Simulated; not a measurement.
# CH7FN2Si: geometry optimisation

Aim: relax CH7FN2Si at this level.

Computed with an electronic-structure code. Level: RKS BHLYP-D4/def2-SVPD.

1 further run of the same task is left out (set aside as unsound or not needed).

### 1 Starting geometry

SMILES `C[Si](N)(N)F`, 12 atoms, charge 0, spin multiplicity 1.

Atoms are counted from 1 here; the program's logs count them from 0.

Bond lengths: C1–Si2 1.871 Å, C1–H6 1.107 Å, C1–H7 1.107 Å, C1–H8 1.108 Å, Si2–N3 1.730 Å, Si2–N4 1.727 Å, Si2–F5 1.668 Å, N3–H9 1.018 Å, N3–H10 1.018 Å, N4–H11 1.019 Å, N4–H12 1.019 Å. Angles: Si2–C1–H6 110.2°, Si2–C1–H7 111.1°, Si2–C1–H8 111.4°, H6–C1–H7 108.2°, H6–C1–H8 107.5°, H7–C1–H8 108.3°, C1–Si2–N3 119.4°, C1–Si2–N4 108.6°, C1–Si2–F5 104.7°, N3–Si2–N4 106.6°, N3–Si2–F5 102.6°, N4–Si2–F5 115.3°, Si2–N3–H9 121.5°, Si2–N3–H10 121.7°, H9–N3–H10 112.4°, Si2–N4–H11 120.9°, Si2–N4–H12 121.7°, H11–N4–H12 111.8°.

Geometry (Å):

```
C    -0.9770    1.1490    0.5637
Si    0.0064   -0.1273   -0.3871
N     1.7111    0.0892   -0.5864
N    -0.2104   -1.6639    0.3703
F    -0.5599   -0.0173   -1.9518
H    -0.8914    2.1390    0.0758
H    -0.6084    1.2437    1.6031
H    -2.0530    0.8861    0.5996
H     2.0882    0.7058   -1.3031
H     2.3627   -0.0581    0.1814
H     0.2921   -2.4859    0.0380
H    -1.0834   -1.9154    0.8307
```

### 2 Relaxation

input.yaml

```yaml
crystal:
  periodic: [false, false, false]
  atoms:
    - { symbol: C, position_ang: [-0.977026, 1.149034, 0.56375] }
    - { symbol: Si, position_ang: [0.006376, -0.127259, -0.387095] }
    - { symbol: "N", position_ang: [1.711072, 0.089164, -0.586449] }
    - { symbol: "N", position_ang: [-0.210365, -1.663922, 0.370303] }
    - { symbol: F, position_ang: [-0.559873, -0.017256, -1.951811] }
    - { symbol: H, position_ang: [-0.891426, 2.138961, 0.075767] }
    - { symbol: H, position_ang: [-0.608366, 1.243656, 1.603096] }
    - { symbol: H, position_ang: [-2.053029, 0.886067, 0.599571] }
    - { symbol: H, position_ang: [2.088205, 0.705769, -1.303138] }
    - { symbol: H, position_ang: [2.362682, -0.058112, 0.181369] }
    - { symbol: H, position_ang: [0.292142, -2.485923, 0.038021] }
    - { symbol: H, position_ang: [-1.083392, -1.915379, 0.830717] }
basis:
  gaussian: { orbitals: def2-SVPD }
hamiltonian:
  xc: { name: BHLYP }
  dispersion: d4
output:
  forces: true
relax:
  f_tol: 0.003
  max_steps: 120
```

Command:

```sh
> dft run input.yaml --threads 1 --pin off --max-ram 2560MiB --backend cpu --events-out ev --progress --plain --runs-dir out
```

The program printed:

```text
Warning: RAYON_NUM_THREADS=1 ignored (pool sized by the plan → 1); use --threads N
The last accepted step is kept in <dir> (removed where the run ends without a failure and the disk answers)
Engine: dft, aarch64-unknown-linux-gnu
Functional definition: BHLYP
  parameter a = 0.5
  exchange = (1 - a)*b88_x + a*exact_x
  correlation = lyp_c
1706 factors; integrals over basis functions are off by at most 1.9e-4 eV
mean field evaluation 1: about -14710.1889 eV, gradient 6.8e1 eV
mean field evaluation 2: about -14710.4830 eV, gradient 6.6e1 eV
mean field evaluation 4: about -14719.1647 eV, gradient 1.7e0 eV
mean field evaluation 8: about -14719.1857 eV, gradient 8.7e-2 eV
mean field evaluation 16: about -14719.1857 eV, gradient 2.0e-5 eV
mean field -14719.18568607 eV, -540.9200969405 hartree, gradient 2.0e-5 eV, S^2 0.000000; 0 other end points of the search recorded, 0 dependent functions left out
the calculation of the forces begins
reference -14719.18588017 eV, -540.9201040739 hartree; 25, 25 occupied and 138, 138 virtual orbitals, 1706 factors
relax step   1: F+E_penalty+E_count = -14719.46933377 eV  Δ(F+E_penalty+E_count) = +0.000e0 eV  max|allowed force component| = 9.271e-1 eV/Å  Δτ_max = 0.0000 Å  (27 SCF iters, accepted)
these checks for a lower state are left out or cut short: starts, cluster_reference, orbital_swaps, neighbouring_geometries, increment
1706 factors; integrals over basis functions are off by at most 1.7e-4 eV
mean field -14719.24205658 eV, -540.9221685186 hartree, gradient 1.1e-5 eV, S^2 0.000000; 0 other end points of the search recorded, 0 dependent functions left out
the calculation of the forces begins
reference -14719.24224952 eV, -540.9221756093 hartree; 25, 25 occupied and 138, 138 virtual orbitals, 1706 factors
relax step   2: F+E_penalty+E_count = -14719.52724124 eV  Δ(F+E_penalty+E_count) = -5.791e-2 eV  max|allowed force component| = 5.238e-1 eV/Å  Δτ_max = 0.0233 Å  (30 SCF iters, accepted)
these checks for a lower state are left out or cut short: starts, cluster_reference, orbital_swaps, neighbouring_geometries, increment
1706 factors; integrals over basis functions are off by at most 1.7e-4 eV
mean field -14719.25207273 eV, -540.9225366054 hartree, gradient 1.1e-5 eV, S^2 0.000000; 0 other end points of the search recorded, 0 dependent functions left out
the calculation of the forces begins
reference -14719.25226515 eV, -540.9225436769 hartree; 25, 25 occupied and 138, 138 virtual orbitals, 1706 factors
relax step   3: F+E_penalty+E_count = -14719.53832229 eV  Δ(F+E_penalty+E_count) = -1.108e-2 eV  max|allowed force component| = 7.754e-2 eV/Å  Δτ_max = 0.0163 Å  (29 SCF iters, accepted)
these checks for a lower state are left out or cut short: starts, cluster_reference, orbital_swaps, neighbouring_geometries, increment
1706 factors; integrals over basis functions are off by at most 1.7e-4 eV
mean field evaluation 32: about -14719.2383 eV, gradient 1.3e-3 eV
mean field -14719.25277810 eV, -540.9225625271 hartree, gradient 9.8e-6 eV, S^2 0.000000; 0 other end points of the search recorded, 0 dependent functions left out
the calculation of the forces begins
reference -14719.25297061 eV, -540.9225696020 hartree; 25, 25 occupied and 138, 138 virtual orbitals, 1706 factors
relax step   4: F+E_penalty+E_count = -14719.53904662 eV  Δ(F+E_penalty+E_count) = -7.243e-4 eV  max|allowed force component| = 2.887e-2 eV/Å  Δτ_max = 0.0047 Å  (30 SCF iters, accepted)
these checks for a lower state are left out or cut short: starts, cluster_reference, orbital_swaps, neighbouring_geometries, increment
1706 factors; integrals over basis functions are off by at most 1.7e-4 eV
mean field -14719.25350976 eV, -540.9225894152 hartree, gradient 1.0e-5 eV, S^2 0.000000; 0 other end points of the search recorded, 0 dependent functions left out
the calculation of the forces begins
reference -14719.25370249 eV, -540.9225964981 hartree; 25, 25 occupied and 138, 138 virtual orbitals, 1706 factors
relax step   5: F+E_penalty+E_count = -14719.53978432 eV  Δ(F+E_penalty+E_count) = -7.377e-4 eV  max|allowed force component| = 5.216e-2 eV/Å  Δτ_max = 0.0140 Å  (29 SCF iters, accepted)
these checks for a lower state are left out or cut short: starts, cluster_reference, orbital_swaps, neighbouring_geometries, increment
1706 factors; integrals over basis functions are off by at most 1.7e-4 eV
mean field -14719.25366096 eV, -540.9225949720 hartree, gradient 9.6e-6 eV, S^2 0.000000; 0 other end points of the search recorded, 0 dependent functions left out
the calculation of the forces begins
reference -14719.25385376 eV, -540.9226020573 hartree; 25, 25 occupied and 138, 138 virtual orbitals, 1706 factors
relax step   6: F+E_penalty+E_count = -14719.53991772 eV  Δ(F+E_penalty+E_count) = -1.334e-4 eV  max|allowed force component| = 2.148e-2 eV/Å  Δτ_max = 0.0074 Å  (31 SCF iters, accepted)
these checks for a lower state are left out or cut short: starts, cluster_reference, orbital_swaps, neighbouring_geometries, increment
1706 factors; integrals over basis functions are off by at most 1.7e-4 eV
mean field -14719.25369286 eV, -540.9225961442 hartree, gradient 1.5e-5 eV, S^2 0.000000; 0 other end points of the search recorded, 0 dependent functions left out
the calculation of the forces begins
reference -14719.25388567 eV, -540.9226032298 hartree; 25, 25 occupied and 138, 138 virtual orbitals, 1706 factors
relax step   7: F+E_penalty+E_count = -14719.53995338 eV  Δ(F+E_penalty+E_count) = -3.566e-5 eV  max|allowed force component| = 5.768e-3 eV/Å  Δτ_max = 0.0051 Å  (24 SCF iters, accepted)
these checks for a lower state are left out or cut short: starts, cluster_reference, orbital_swaps, neighbouring_geometries, increment
1706 factors; integrals over basis functions are off by at most 1.7e-4 eV
mean field -14719.25370685 eV, -540.9225966581 hartree, gradient 9.2e-6 eV, S^2 0.000000; 0 other end points of the search recorded, 0 dependent functions left out
the calculation of the forces begins
reference -14719.25389963 eV, -540.9226037429 hartree; 25, 25 occupied and 138, 138 virtual orbitals, 1706 factors
relax step   8: F+E_penalty+E_count = -14719.53996398 eV  Δ(F+E_penalty+E_count) = -1.061e-5 eV  max|allowed force component| = 2.310e-3 eV/Å  Δτ_max = 0.0033 Å  (24 SCF iters, accepted)
1706 factors; integrals over basis functions are off by at most 1.7e-4 eV
mean field evaluation 64: about -14719.2391 eV, gradient 1.2e-1 eV
mean field -14719.25370685 eV, -540.9225966581 hartree, gradient 9.2e-6 eV, S^2 0.000000; 1 other end points of the search recorded, 0 dependent functions left out
the calculation of the forces begins
reference -14719.25389963 eV, -540.9226037429 hartree; 25, 25 occupied and 138, 138 virtual orbitals, 1706 factors
Total energy: -14719.54015677 eV, -540.9331234986 hartree
Atom 0 at    -0.971530     1.139071     0.560246 Å, force     0.000346    -0.000810    -0.001069 eV/Å
Atom 1 at     0.008560    -0.122072    -0.381876 Å, force    -0.002055     0.000254     0.000876 eV/Å
Atom 2 at     1.689331     0.117728    -0.565736 Å, force     0.002310     0.000945    -0.000306 eV/Å
Atom 3 at    -0.222314    -1.647246     0.344655 Å, force     0.001155     0.000223    -0.000595 eV/Å
Atom 4 at    -0.540388    -0.017165    -1.918695 Å, force    -0.000132     0.000196     0.000283 eV/Å
Atom 5 at    -0.889581     2.119453     0.086175 Å, force    -0.000064     0.000066    -0.000250 eV/Å
Atom 6 at    -0.614186     1.227987     1.588507 Å, force    -0.000039    -0.000015     0.000174 eV/Å
Atom 7 at    -2.031640     0.872732     0.590058 Å, force     0.000276     0.000019     0.000287 eV/Å
Atom 8 at     2.074336     0.668867    -1.308982 Å, force    -0.001047    -0.000583     0.000307 eV/Å
Atom 9 at     2.349002    -0.066147     0.165172 Å, force    -0.000138    -0.000476     0.000205 eV/Å
Atom 10 at     0.293188    -2.455807     0.050123 Å, force    -0.000106    -0.000018     0.000205 eV/Å
Atom 11 at    -1.067776    -1.892601     0.824454 Å, force    -0.000504     0.000199    -0.000116 eV/Å
Dipole moment:     0.177352    -0.071130     0.404441 e Å
```

Run time: 1.8 min. Hardware: 1 thread of Arm Neoverse V1, shared host; peak memory 0.46 GiB.

The steps of the relaxation:

| step | energy from step 1 (eV) | largest force component (eV/Å) |
| --- | --- | --- |
| 1 | 0.0000 | 0.9271 |
| 2 | -0.0579 | 0.5238 |
| 3 | -0.0690 | 0.0775 |
| 4 | -0.0697 | 0.0289 |
| 5 | -0.0705 | 0.0522 |
| 6 | -0.0706 | 0.0215 |
| 7 | -0.0706 | 0.0058 |
| 8 | -0.0706 | 0.0023 |

Distances of close pairs at the start and the end, largest changes first:

| bond | before (Å) | after (Å) | change (Å) |
| --- | --- | --- | --- |
| Si2–F5 | 1.668 | 1.635 | -0.032 |
| Si2–N3 | 1.730 | 1.708 | -0.022 |
| Si2–N4 | 1.727 | 1.705 | -0.022 |
| C1–Si2 | 1.871 | 1.854 | -0.016 |
| N3–H10 | 1.018 | 1.002 | -0.016 |
| N4–H11 | 1.019 | 1.003 | -0.016 |
| N4–H12 | 1.019 | 1.003 | -0.016 |
| N3–H9 | 1.018 | 1.002 | -0.016 |

### 3 Results

| quantity | value |
| --- | --- |
| energy gained | 0.0706 eV |
| root mean square move | 0.029 Å |
| dipole moment | 2.15 D |

**Reading.** Bond lengths: C1–Si2 1.854 Å, C1–H6 1.092 Å, C1–H7 1.092 Å, C1–H8 1.093 Å, Si2–N3 1.708 Å, Si2–N4 1.705 Å, Si2–F5 1.635 Å, N3–H9 1.002 Å, N3–H10 1.002 Å, N4–H11 1.003 Å, N4–H12 1.003 Å. Angles: Si2–C1–H6 110.5°, Si2–C1–H7 111.1°, Si2–C1–H8 111.1°, H6–C1–H7 108.1°, H6–C1–H8 107.7°, H7–C1–H8 108.1°, C1–Si2–N3 118.6°, C1–Si2–N4 108.7°, C1–Si2–F5 104.9°, N3–Si2–N4 107.7°, N3–Si2–F5 102.7°, N4–Si2–F5 114.4°, Si2–N3–H9 122.4°, Si2–N3–H10 122.9°, H9–N3–H10 112.9°, Si2–N4–H11 121.8°, Si2–N4–H12 122.5°, H11–N4–H12 112.1°. No frequencies were computed here.
